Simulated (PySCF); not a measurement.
# AtO+: bond curves at several levels of theory

What are the lowest state that PBE0 finds, the bond length, vibrational wavenumber and bond energy of AtO+, and how much do these hang on the method?

Method: At def2-SVP with ECP60, O def2-SVP, scalar-relativistic core potentials; program: PySCF 2.14.0.

## (1) Set-up

Settings of the job:

```
atoms                         : At, O
charge                        : 1
basis                         : At def2-SVP with ECP60, O def2-SVP
Hamiltonian                   : scalar-relativistic core potentials
basis functions               : 40
electrons treated             : 32
masses in u                   : 209.9871, 15.9949
levels                        : PBE0, PBE, r²SCAN, TPSS, r²SCANh, BLYP, CAM-B3LYP, HF, MP2, SCS-MP2, CCSD, CCSD(T)
grid                          : 80 radial by 434 angular points
occupations                   : held fixed by the projection of orbital angular momentum
dissociation limit            : At+ + O, each in its ground configuration
starting distance in angstrom : 2.125
values of 2S to try           : 0, 2, 4
```

The job searches for the state first and then visits each distance with every level. Its results follow level by level.

## (2) Search for the lowest state

Unrestricted PBE0 solutions at 2.125 Å, counted from the lowest. The search isn't exhaustive.

```csv
2Ms+1,unpaired,term,E (eV),⟨S²⟩,⟨Lz²⟩,μ (D)
3,π ↑↑,³Σ⁻,0.00,2.02,0.00,-1.40
1,π ↑↓,not assigned,0.31,1.02,2.01,-1.66
1,none,not assigned,0.75,0.81,2.00,-1.70
3,π ↑↑,not assigned,1.28,2.01,2.01,-1.52
3,"σ ↑, π ↑",not assigned,2.27,2.77,1.19,0.01
5,"σ ↑, π ↑↑↑",⁵Π,2.31,6.01,1.00,-0.13
```

6 of 10 solutions are listed, lowest first.

A term symbol stands only where ⟨S²⟩ and ⟨Lz²⟩ are near those of a pure state. A positive dipole points from At to O; in an ion it is taken about the centre of mass and does not tell which atom is negative.

Followed over a short scan are these candidates:

```csv
2Ms+1,unpaired,R at minimum (Å),energy at minimum (eV)
3,π ↑↑,1.95,0.00
1,π ↑↓,1.95,0.34
1,none,2.02,1.03
3,π ↑↑,2.15,1.64
5,"σ ↑, π ↑↑↑",not bracketed,≤ 2.12
```

The search made 11 SCF attempts at the starting distance; with the short scans it took 8.1 s of wall time (1 thread, shared host).

## (3) PBE0 along the bond

State followed: ³Σ⁻ (triplet), unpaired electrons π ↑↑. The scan is laid around 1.949 Å.

The SCF at the reference distance, 1.949 Å, printed:

```text
******** <class 'pyscf.dft.uks_symm.SymAdaptedUKS'> ********
method = SymAdaptedUKS
initial guess = minao
damping factor = 0
level_shift factor = 0
DIIS = <class 'pyscf.scf.diis.CDIIS'>
diis_start_cycle = 1
diis_space = 10
diis_damp = 0
SCF conv_tol = 1e-09
SCF conv_tol_grad = None
SCF max_cycles = 60
direct_scf = False
max_memory 909 MB (current use 261 MB)
number electrons alpha = 17  beta = 15
XC library pyscf.dft.libxc version 7.0.0
    S. Lehtola, C. Steigemann, M. J.T. Oliveira, and M. A.L. Marques.,  SoftwareX 7, 1–5 (2018)
XC functionals = PBE0
    C. Adamo and V. Barone.,  J. Chem. Phys. 110, 6158 (1999)
    M. Ernzerhof and G. E. Scuseria.,  J. Chem. Phys. 110, 5029 (1999)
small_rho_cutoff = 0
Overwritten attributes  get_j get_occ get_hcore get_jk get_k  of <class 'pyscf.dft.uks_symm.SymAdaptedUKS'>
Set gradient conv threshold to 3.16228e-05
init E= -337.13107918433
cycle= 1 E= -337.120923981623  delta_E= 0.0102  |g|= 0.0128  |ddm|= 0.025
cycle= 2 E= -337.120059015321  delta_E= 0.000865  |g|= 0.0443  |ddm|= 0.0453
cycle= 3 E= -337.120981881217  delta_E= -0.000923  |g|= 0.00554  |ddm|= 0.0386
cycle= 4 E= -337.12099702864  delta_E= -1.51e-05  |g|= 0.000886  |ddm|= 0.00429
cycle= 5 E= -337.120997448079  delta_E= -4.19e-07  |g|= 0.000465  |ddm|= 0.00103
cycle= 6 E= -337.120997613489  delta_E= -1.65e-07  |g|= 3.73e-05  |ddm|= 0.00094
cycle= 7 E= -337.12099761683  delta_E= -3.34e-09  |g|= 2.9e-05  |ddm|= 0.000176
cycle= 8 E= -337.120997617539  delta_E= -7.09e-10  |g|= 5.37e-06  |ddm|= 5.75e-05
Extra cycle  E= -337.120997617417  delta_E= 1.22e-10  |g|= 1.87e-05  |ddm|= 2.35e-05
converged SCF energy = -337.120997617417  <S^2> = 2.0105175  2S+1 = 3.0070035
```

The curve and what changes along it:

```csv
R (Å),E (eV),μ (D),Mulliken charge of At (e),Mayer bond order,⟨S²⟩,HOMO (eV),LUMO (eV)
1.6761,1.6873,-2.20,1.32,1.95,2.01,-15.08,-11.22
1.7541,0.7254,-2.18,1.28,1.95,2.01,-15.26,-11.39
1.8321,0.2129,-2.11,1.24,1.95,2.01,-15.41,-11.55
1.8905,0.0403,-2.02,1.21,1.95,2.01,-15.50,-11.66
1.9490,0.0000,-1.90,1.17,1.94,2.01,-15.57,-11.76
2.0075,0.0582,-1.76,1.14,1.93,2.01,-15.62,-11.85
2.0854,0.2426,-1.53,1.09,1.89,2.02,-15.65,-11.96
2.1829,0.5778,-1.18,1.04,1.82,2.02,-15.61,-12.07
2.2998,1.0414,-0.67,0.97,1.69,2.05,-15.38,-12.15
2.4557,1.6389,0.13,0.88,1.44,2.10,-15.06,-12.36
```

Constants from the curve: Re = 1.941 Å, ωe = 739 cm⁻¹, ωexe = 3.57 cm⁻¹, αe = 0.00175 cm⁻¹, Be = 0.3011 cm⁻¹, De = 2.50 eV, μ = -1.92 D.

Orbitals nearest the gap at 1.949 Å:

```csv
spin,orbital,ε (eV),filled,made of
β,σ,-33.96,yes,"O s 66 %, At s 25 %"
β,σ,-27.99,yes,"At s 71 %, O s 26 %"
α,σ,-19.29,yes,"O p 62 %, At p 30 %"
α,π,-19.24,yes,"O p 82 %, At p 17 %"
α,π,-19.24,yes,"O p 82 %, At p 17 %"
β,σ,-18.41,yes,"O p 59 %, At p 32 %"
β,π,-16.44,yes,"At p 53 %, O p 46 %"
β,π,-16.44,yes,"At p 53 %, O p 46 %"
α,π,-15.57,yes,"At p 83 %, O p 16 %"
α,π,-15.57,yes,"At p 83 %, O p 16 %"
β,π,-11.76,no,"O p 50 %, At p 48 %"
β,π,-11.76,no,"O p 50 %, At p 48 %"
α,σ,-9.77,no,"At p 68 %, O p 26 %"
α,σ,-0.68,no,At s 97 %
```

Polarisability there: 41.0 bohr³ along the bond, 18.9 across it. Without diffuse functions these come out too small, above all across the bond.

## (4) Excited determinants

State 2: Ms = 0 determinant of mixed spin (⟨S²⟩ = 1.01), unpaired electrons π ↑↓, an excited solution.

Log of the SCF at 1.949 Å:

```text
[... 13 set-up lines left out, the same as in an earlier log ...]
max_memory 909 MB (current use 304 MB)
number electrons alpha = 16  beta = 16
[... 7 set-up lines left out, the same as in an earlier log ...]
init E= -337.118686317759
cycle= 1 E= -337.108401128725  delta_E= 0.0103  |g|= 0.0135  |ddm|= 0.0251
cycle= 2 E= -337.10729298522  delta_E= 0.00111  |g|= 0.05  |ddm|= 0.0498
cycle= 3 E= -337.108467482735  delta_E= -0.00117  |g|= 0.00525  |ddm|= 0.0424
cycle= 4 E= -337.108481303766  delta_E= -1.38e-05  |g|= 0.000568  |ddm|= 0.00427
cycle= 5 E= -337.108481426651  delta_E= -1.23e-07  |g|= 0.000298  |ddm|= 0.000482
cycle= 6 E= -337.108481472818  delta_E= -4.62e-08  |g|= 3.11e-05  |ddm|= 0.000328
cycle= 7 E= -337.108481473616  delta_E= -7.98e-10  |g|= 7.33e-06  |ddm|= 7.07e-05
Extra cycle  E= -337.108481473323  delta_E= 2.93e-10  |g|= 2.94e-05  |ddm|= 3.56e-05
converged SCF energy = -337.108481473323  <S^2> = 1.0056949  2S+1 = 2.2411559
```

Re = 1.937 Å, ωe = 753 cm⁻¹; the determinant mixes terms (⟨S²⟩ = 1.01, ⟨Lz²⟩ = 2.01), so these belong to no real state. Its minimum lies 0.34 eV above that of the lowest state.

State 3: Ms = 0 determinant of mixed spin (⟨S²⟩ = 0.67), paired orbitals spin-polarised, an excited solution.

Output of the SCF at 1.949 Å:

```text
[... 13 set-up lines left out, the same as in an earlier log ...]
max_memory 909 MB (current use 273 MB)
[... 8 set-up lines left out, the same as in an earlier log ...]
init E= -337.08981738254
cycle= 1 E= -337.081067365596  delta_E= 0.00875  |g|= 0.00902  |ddm|= 0.0246
cycle= 2 E= -337.080950587792  delta_E= 0.000117  |g|= 0.0185  |ddm|= 0.0249
cycle= 3 E= -337.081110723513  delta_E= -0.00016  |g|= 0.00371  |ddm|= 0.0188
cycle= 4 E= -337.081120052628  delta_E= -9.33e-06  |g|= 0.000704  |ddm|= 0.00397
cycle= 5 E= -337.081123473557  delta_E= -3.42e-06  |g|= 0.000288  |ddm|= 0.00517
cycle= 6 E= -337.081123992  delta_E= -5.18e-07  |g|= 5.92e-05  |ddm|= 0.00274
cycle= 7 E= -337.081123998241  delta_E= -6.24e-09  |g|= 1.95e-05  |ddm|= 0.000235
cycle= 8 E= -337.081123999324  delta_E= -1.08e-09  |g|= 1.16e-05  |ddm|= 8.6e-05
cycle= 9 E= -337.081123999532  delta_E= -2.08e-10  |g|= 1.93e-06  |ddm|= 3.76e-05
Extra cycle  E= -337.081123999536  delta_E= -4.04e-12  |g|= 2.67e-06  |ddm|= 6.31e-06
converged SCF energy = -337.081123999536  <S^2> = 0.54343363  2S+1 = 1.7814978
```

Re = 2.021 Å, ωe = 560 cm⁻¹; the determinant mixes terms (⟨S²⟩ = 0.67, ⟨Lz²⟩ = 2.00), so these belong to no real state. Its minimum lies 1.04 eV above that of the lowest state.

State 4: triplet, unpaired electrons π ↑↑, an excited solution.

Output of the SCF at 1.949 Å:

```text
[... 22 set-up lines left out, the same as in an earlier log ...]
init E= -337.049774198186
cycle= 1 E= -337.044089722184  delta_E= 0.00568  |g|= 0.00716  |ddm|= 0.0211
cycle= 2 E= -337.044079471014  delta_E= 1.03e-05  |g|= 0.00832  |ddm|= 0.0143
cycle= 3 E= -337.044108357686  delta_E= -2.89e-05  |g|= 0.00214  |ddm|= 0.00945
cycle= 4 E= -337.044110768561  delta_E= -2.41e-06  |g|= 0.000101  |ddm|= 0.0022
cycle= 5 E= -337.044110779776  delta_E= -1.12e-08  |g|= 4.37e-05  |ddm|= 0.00023
cycle= 6 E= -337.044110783721  delta_E= -3.95e-09  |g|= 1.74e-05  |ddm|= 0.000132
cycle= 7 E= -337.044110784985  delta_E= -1.26e-09  |g|= 5.16e-06  |ddm|= 0.000115
cycle= 8 E= -337.044110785023  delta_E= -3.76e-11  |g|= 6.09e-07  |ddm|= 1.83e-05
Extra cycle  E= -337.044110785024  delta_E= -7.39e-13  |g|= 6.62e-07  |ddm|= 1.84e-06
converged SCF energy = -337.044110785024  <S^2> = 2.0036165  2S+1 = 3.00241
```

Re = 2.145 Å, ωe = 555 cm⁻¹; the determinant mixes terms (⟨S²⟩ = 2.01, ⟨Lz²⟩ = 2.01), so these belong to no real state. Its minimum lies 1.65 eV above that of the lowest state.

Energy (eV) from the lowest point of the lowest state:

```csv
R (Å),lowest,state 2,state 3,state 4
1.676,1.687,2.009,2.929,5.730
1.754,0.725,1.050,1.978,4.113
1.832,0.213,0.542,1.448,3.026
1.891,0.040,0.374,1.214,2.473
1.949,0.000,0.341,1.085,2.092
2.007,0.058,0.407,1.037,1.847
2.085,0.243,0.607,1.068,1.681
2.183,0.578,0.969,1.207,1.659
2.300,1.041,1.486,1.445,1.802
2.456,1.639,2.192,1.752,2.104
```

## (5) PBE (GGA)

Output of the SCF at 1.949 Å:

```text
[... 17 set-up lines left out, the same as in an earlier log ...]
XC functionals = PBE
    J. P. Perdew, K. Burke, and M. Ernzerhof.,  Phys. Rev. Lett. 77, 3865 (1996)
    J. P. Perdew, K. Burke, and M. Ernzerhof.,  Phys. Rev. Lett. 78, 1396 (1997)
    J. P. Perdew, K. Burke, and M. Ernzerhof.,  Phys. Rev. Lett. 77, 3865 (1996)
    J. P. Perdew, K. Burke, and M. Ernzerhof.,  Phys. Rev. Lett. 78, 1396 (1997)
[... 2 set-up lines left out, the same as in an earlier log ...]
init E= -337.159102964312
cycle= 1 E= -337.160568537039  delta_E= -0.00147  |g|= 0.0319  |ddm|= 0.135
cycle= 2 E= -337.143778337283  delta_E= 0.0168  |g|= 0.187  |ddm|= 0.163
cycle= 3 E= -337.160491489082  delta_E= -0.0167  |g|= 0.0304  |ddm|= 0.173
cycle= 4 E= -337.160974364271  delta_E= -0.000483  |g|= 0.00356  |ddm|= 0.0249
cycle= 5 E= -337.160980378534  delta_E= -6.01e-06  |g|= 0.000253  |ddm|= 0.00302
cycle= 6 E= -337.160980438251  delta_E= -5.97e-08  |g|= 7.32e-05  |ddm|= 0.000582
cycle= 7 E= -337.160980442886  delta_E= -4.63e-09  |g|= 2.1e-05  |ddm|= 0.000173
cycle= 8 E= -337.160980443125  delta_E= -2.39e-10  |g|= 1.28e-05  |ddm|= 4.16e-05
Extra cycle  E= -337.16098043876  delta_E= 4.36e-09  |g|= 9.49e-05  |ddm|= 8.71e-05
converged SCF energy = -337.16098043876  <S^2> = 2.0035748  2S+1 = 3.0023822
```

Re = 1.974 Å, ωe = 694 cm⁻¹, ωexe = 3.12 cm⁻¹, αe = 0.00170 cm⁻¹, Be = 0.2912 cm⁻¹, De = 3.59 eV, μ = -1.77 D. 7.9 s of CPU time for 12 points, integrals apart.

## (6) r²SCAN

Output of the SCF at 1.949 Å:

```text
[... 17 set-up lines left out, the same as in an earlier log ...]
XC functionals = R2SCAN
    J. W. Furness, A. D. Kaplan, J. Ning, J. P. Perdew, and J. Sun.,  J. Phys. Chem. Lett. 11, 8208-8215 (2020)
    J. W. Furness, A. D. Kaplan, J. Ning, J. P. Perdew, and J. Sun.,  J. Phys. Chem. Lett. 11, 9248-9248 (2020)
    J. W. Furness, A. D. Kaplan, J. Ning, J. P. Perdew, and J. Sun.,  J. Phys. Chem. Lett. 11, 8208-8215 (2020)
    J. W. Furness, A. D. Kaplan, J. Ning, J. P. Perdew, and J. Sun.,  J. Phys. Chem. Lett. 11, 9248-9248 (2020)
[... 2 set-up lines left out, the same as in an earlier log ...]
init E= -337.281863427443
cycle= 1 E= -337.282207190554  delta_E= -0.000344  |g|= 0.0243  |ddm|= 0.0619
cycle= 2 E= -337.27349291112  delta_E= 0.00871  |g|= 0.134  |ddm|= 0.126
cycle= 3 E= -337.282373289821  delta_E= -0.00888  |g|= 0.0125  |ddm|= 0.12
cycle= 4 E= -337.282455842719  delta_E= -8.26e-05  |g|= 0.00145  |ddm|= 0.01
cycle= 5 E= -337.282456824218  delta_E= -9.81e-07  |g|= 0.00023  |ddm|= 0.00124
cycle= 6 E= -337.282456856274  delta_E= -3.21e-08  |g|= 7.36e-05  |ddm|= 0.000342
cycle= 7 E= -337.282456859562  delta_E= -3.29e-09  |g|= 3.13e-05  |ddm|= 9.66e-05
cycle= 8 E= -337.282456860215  delta_E= -6.53e-10  |g|= 1e-05  |ddm|= 4.7e-05
Extra cycle  E= -337.282456859022  delta_E= 1.19e-09  |g|= 5.04e-05  |ddm|= 4.69e-05
converged SCF energy = -337.282456859022  <S^2> = 2.0103362  2S+1 = 3.0068829
```

Re = 1.957 Å, ωe = 718 cm⁻¹, ωexe = 3.35 cm⁻¹, αe = 0.00173 cm⁻¹, Be = 0.2963 cm⁻¹, De = 2.88 eV, μ = -1.85 D. 12 s of CPU time for 12 points, integrals apart.

## (7) TPSS

Output of the SCF at 1.949 Å:

```text
[... 13 set-up lines left out, the same as in an earlier log ...]
max_memory 909 MB (current use 283 MB)
[... 3 set-up lines left out, the same as in an earlier log ...]
XC functionals = TPSS
    J. Tao, J. P. Perdew, V. N. Staroverov, and G. E. Scuseria.,  Phys. Rev. Lett. 91, 146401 (2003)
    J. P. Perdew, J. Tao, V. N. Staroverov, and G. E. Scuseria.,  J. Chem. Phys. 120, 6898 (2004)
    J. Tao, J. P. Perdew, V. N. Staroverov, and G. E. Scuseria.,  Phys. Rev. Lett. 91, 146401 (2003)
    J. P. Perdew, J. Tao, V. N. Staroverov, and G. E. Scuseria.,  J. Chem. Phys. 120, 6898 (2004)
[... 2 set-up lines left out, the same as in an earlier log ...]
init E= -337.139740314083
cycle= 1 E= -337.140337087547  delta_E= -0.000597  |g|= 0.0415  |ddm|= 0.0784
cycle= 2 E= -337.11077857897  delta_E= 0.0296  |g|= 0.246  |ddm|= 0.224
cycle= 3 E= -337.140573981029  delta_E= -0.0298  |g|= 0.0298  |ddm|= 0.224
cycle= 4 E= -337.141041274462  delta_E= -0.000467  |g|= 0.00354  |ddm|= 0.0235
cycle= 5 E= -337.141047224114  delta_E= -5.95e-06  |g|= 0.000633  |ddm|= 0.00293
cycle= 6 E= -337.14104748523  delta_E= -2.61e-07  |g|= 0.000118  |ddm|= 0.000928
cycle= 7 E= -337.141047498174  delta_E= -1.29e-08  |g|= 3.43e-05  |ddm|= 0.000259
cycle= 8 E= -337.14104749909  delta_E= -9.16e-10  |g|= 7.77e-06  |ddm|= 7.27e-05
Extra cycle  E= -337.141047498795  delta_E= 2.95e-10  |g|= 2.64e-05  |ddm|= 2.53e-05
converged SCF energy = -337.141047498795  <S^2> = 2.0041614  2S+1 = 3.002773
```

Re = 1.971 Å, ωe = 700 cm⁻¹, ωexe = 3.12 cm⁻¹, αe = 0.00170 cm⁻¹, Be = 0.2921 cm⁻¹, De = 3.18 eV, μ = -1.76 D.

(Continued in part 2 of 2.)
